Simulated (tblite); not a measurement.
# C2H7BClFSi (SMILES C[SiH](Cl)CBF): a chain of runs



The calculation is run with tblite 0.8.0.

2 further runs of the same task are left out: 2 set aside as unsound or not needed.

**1. Starting point**

C2H7BClFSi has 13 atoms, charge 0, and is taken as a singlet. As SMILES, `C[SiH](Cl)CBF`. The shape comes from a force field and isn't a relaxed structure. This is one conformer, not always the lowest.

Bond lengths: C1–Si2 1.851 Å, Si2–Cl3 2.084 Å, Si2–C4 1.838 Å, C4–B5 1.587 Å, B5–F6 1.454 Å, C1–H7 1.157 Å, C1–H8 1.088 Å, C1–H9 1.087 Å, Si2–H10 1.482 Å, C4–H11 1.183 Å, C4–H12 1.062 Å, B5–H13 1.169 Å. Some angles: C1–Si2–Cl3 107.6°, C1–Si2–C4 113.9°, Cl3–Si2–C4 108.5°, Si2–C4–B5 111.8°, C4–B5–F6 123.8°, C1–Si2–H10 108.2°, Cl3–Si2–H10 110.2°, C4–Si2–H10 108.4°, Si2–C1–H7 107.5°, Si2–C1–H8 108.6°.

**2. The polarisability at GFN2-xTB (run 1)**

run.py reads:

```python
# GFN2-xTB finite-field polarizability
import json
import numpy as np
from tblite.interface import Calculator
from tblite.library import ffi
from tblite.interface import symbols_to_numbers

geometry = """
C     -0.193100    -0.713100     1.675400
Si     0.824100    -0.628000     0.131800
Cl     1.398900    -2.571500    -0.353600
C     -0.062400     0.095400    -1.306700
B     -0.507000     1.593300    -1.030800
F     -1.893900     2.023200    -0.951100
H     -0.519200     0.366200     1.936900
H     -1.106500    -1.263600     1.459200
H      0.335900    -1.097300     2.543900
H      2.018800     0.203700     0.410300
H     -1.073000    -0.507800    -1.428600
H      0.501100     0.037900    -2.205600
H      0.296500     2.426900    -0.866400
"""
lines = [l.split() for l in geometry.strip().splitlines()]
symbols = [l[0] for l in lines]
numbers = np.array(symbols_to_numbers(symbols))
positions = np.array([l[1:4] for l in lines], float) / 0.5291772

def dipole(field):
    calculator = Calculator("GFN2-xTB", numbers, positions, charge=0, uhf=0)
    calculator.set("verbosity", 0)
    calculator.set("accuracy", 0.1)
    calculator.add("electric-field", ffi.new("double[3]", list(field)))
    return calculator.singlepoint()

F = 0.0001  # field step, atomic units
res = dipole([0.0, 0.0, 0.0])
alpha = np.array([(dipole(F * v).get('dipole') - dipole(-F * v).get('dipole')) / (2 * F) for v in np.eye(3)])
print(f"E = {res.get('energy'):.8f} Eh")
print("polarizability tensor (bohr^3)")
for row in alpha:
    print("".join(f"{v:12.4f}" for v in row))
w = np.linalg.eigvalsh((alpha + alpha.T) / 2)
print("principal values", np.round(w, 3), " isotropic %.3f" % w.mean())
out = {k: np.asarray(res.get(k)).tolist() for k in ("energy", "gradient", "charges", "dipole", "orbital-energies", "orbital-occupations")}
out.update(symbols=symbols, positions=(positions * 0.529177210903).tolist(), alpha=alpha.tolist())
json.dump(out, open("results.json", "w"))
```

Started as:

```sh
python run.py
```

The program printed:

```text
E = -20.15812503 Eh
polarizability tensor (bohr^3)
     73.1643    -19.2187     -1.4495
    -19.2154    106.4666      3.1388
     -1.4480      3.1365     71.9505
principal values [ 64.388  71.676 115.517]  isotropic 83.860
```

Run time: 0.22 s. Hardware: 1 thread of Intel Xeon at 2.70GHz, shared host.

**3. The polarisability at GFN2-xTB (run 2)**

xtb_job.py reads:

```python
import json
import numpy as np
from tblite.interface import Calculator
from tblite.library import ffi

symbols = ["C", "Si", "Cl", "C", "B", "F", "H", "H", "H", "H", "H", "H", "H"]
numbers = np.array([6, 14, 17, 6, 5, 9, 1, 1, 1, 1, 1, 1, 1])
positions = np.array([
    [-0.193100, -0.713100, 1.675400],
    [0.824100, -0.628000, 0.131800],
    [1.398900, -2.571500, -0.353600],
    [-0.062400, 0.095400, -1.306700],
    [-0.507000, 1.593300, -1.030800],
    [-1.893900, 2.023200, -0.951100],
    [-0.519200, 0.366200, 1.936900],
    [-1.106500, -1.263600, 1.459200],
    [0.335900, -1.097300, 2.543900],
    [2.018800, 0.203700, 0.410300],
    [-1.073000, -0.507800, -1.428600],
    [0.501100, 0.037900, -2.205600],
    [0.296500, 2.426900, -0.866400],
]) / 0.5291772

def dipole(field):
    tb = Calculator("GFN2-xTB", numbers, positions, charge=0, uhf=0)
    tb.set("verbosity", 0)
    tb.set("accuracy", 0.1)
    tb.add("electric-field", ffi.new("double[3]", list(field)))
    return tb.singlepoint()

F = 0.0005  # field step, atomic units
wfn = dipole([0.0, 0.0, 0.0])
alpha = np.array([(dipole(F * v).get('dipole') - dipole(-F * v).get('dipole')) / (2 * F) for v in np.eye(3)])
print(f"E = {wfn.get('energy'):.8f} Eh")
print("polarizability tensor (bohr^3)")
for row in alpha:
    print("".join(f"{v:12.4f}" for v in row))
w = np.linalg.eigvalsh((alpha + alpha.T) / 2)
print("principal values", np.round(w, 3), " isotropic %.3f" % w.mean())
out = {k: np.asarray(wfn.get(k)).tolist() for k in ("energy", "gradient", "charges", "dipole", "orbital-energies", "orbital-occupations")}
out.update(symbols=symbols, positions=(positions * 0.529177210903).tolist(), alpha=alpha.tolist())
json.dump(out, open("results.json", "w"))
```

Started as:

```sh
python xtb_job.py
```

The program printed:

```text
E = -20.15812503 Eh
polarizability tensor (bohr^3)
     73.1619    -19.2166     -1.4513
    -19.2155    106.4664      3.1384
     -1.4502      3.1386     71.9467
principal values [ 64.387  71.672 115.516]  isotropic 83.858
```

It took 0.22 s on 1 thread of Intel Xeon at 2.70GHz, shared host.

**4. The polarisability at GFN2-xTB (run 3)**

job.py reads:

```python
import json
import numpy as np
from tblite.interface import Calculator
from tblite.library import ffi

symbols = ["C", "Si", "Cl", "C", "B", "F", "H", "H", "H", "H", "H", "H", "H"]
numbers = np.array([6, 14, 17, 6, 5, 9, 1, 1, 1, 1, 1, 1, 1])
positions = np.array([
    [-0.193100, -0.713100, 1.675400],
    [0.824100, -0.628000, 0.131800],
    [1.398900, -2.571500, -0.353600],
    [-0.062400, 0.095400, -1.306700],
    [-0.507000, 1.593300, -1.030800],
    [-1.893900, 2.023200, -0.951100],
    [-0.519200, 0.366200, 1.936900],
    [-1.106500, -1.263600, 1.459200],
    [0.335900, -1.097300, 2.543900],
    [2.018800, 0.203700, 0.410300],
    [-1.073000, -0.507800, -1.428600],
    [0.501100, 0.037900, -2.205600],
    [0.296500, 2.426900, -0.866400],
]) / 0.5291772

def dipole(field):
    xtb = Calculator("GFN2-xTB", numbers, positions, charge=0, uhf=0)
    xtb.set("verbosity", 0)
    xtb.set("accuracy", 0.1)
    xtb.add("electric-field", ffi.new("double[3]", list(field)))
    return xtb.singlepoint()

F = 0.002  # field step, atomic units
res = dipole([0.0, 0.0, 0.0])
alpha = np.array([(dipole(F * v).get('dipole') - dipole(-F * v).get('dipole')) / (2 * F) for v in np.eye(3)])
print(f"E = {res.get('energy'):.8f} Eh")
print("polarizability tensor (bohr^3)")
for row in alpha:
    print("".join(f"{v:12.4f}" for v in row))
w = np.linalg.eigvalsh((alpha + alpha.T) / 2)
print("principal values", np.round(w, 3), " isotropic %.3f" % w.mean())
out = {k: np.asarray(res.get(k)).tolist() for k in ("energy", "gradient", "charges", "dipole", "orbital-energies", "orbital-occupations")}
out.update(symbols=symbols, positions=(positions * 0.529177210903).tolist(), alpha=alpha.tolist())
json.dump(out, open("results.json", "w"))
```

Started as:

```sh
python job.py
```

The program printed:

```text
E = -20.15812503 Eh
polarizability tensor (bohr^3)
     73.1669    -19.2157     -1.4472
    -19.2185    106.4676      3.1324
     -1.4463      3.1382     71.9482
principal values [ 64.39   71.675 115.518]  isotropic 83.861
```

Wall time 0.22 s (1 thread of Intel Xeon at 2.70GHz, shared host).

**5. Outcome**

| quantity | value |
| --- | --- |
| run 1, GFN2-xTB: total energy | -20.15813 Eh |
| run 1, GFN2-xTB: dipole moment | 0.96 D |
| run 1, GFN2-xTB: HOMO energy | -11.42 eV |
| run 1, GFN2-xTB: LUMO energy | -7.28 eV |
| run 1, GFN2-xTB: HOMO–LUMO gap | 4.15 eV |
| run 1, GFN2-xTB: largest force on an atom | 3.937 eV/Å |
| run 1, GFN2-xTB: mean static polarisability | 83.9 bohr³ |

**Reading.** Mulliken charges (run 1, GFN2-xTB) run from -0.31 on F6 to +0.53 on Si2. The largest force (run 3, GFN2-xTB) is 3.94 eV/Å: the shape isn't a stationary point for this species at this level. The largest force (run 2, GFN2-xTB) is 3.94 eV/Å: the shape isn't a stationary point for this species at this level. The largest force (run 1, GFN2-xTB) is 3.94 eV/Å: the shape isn't a stationary point for this species at this level.
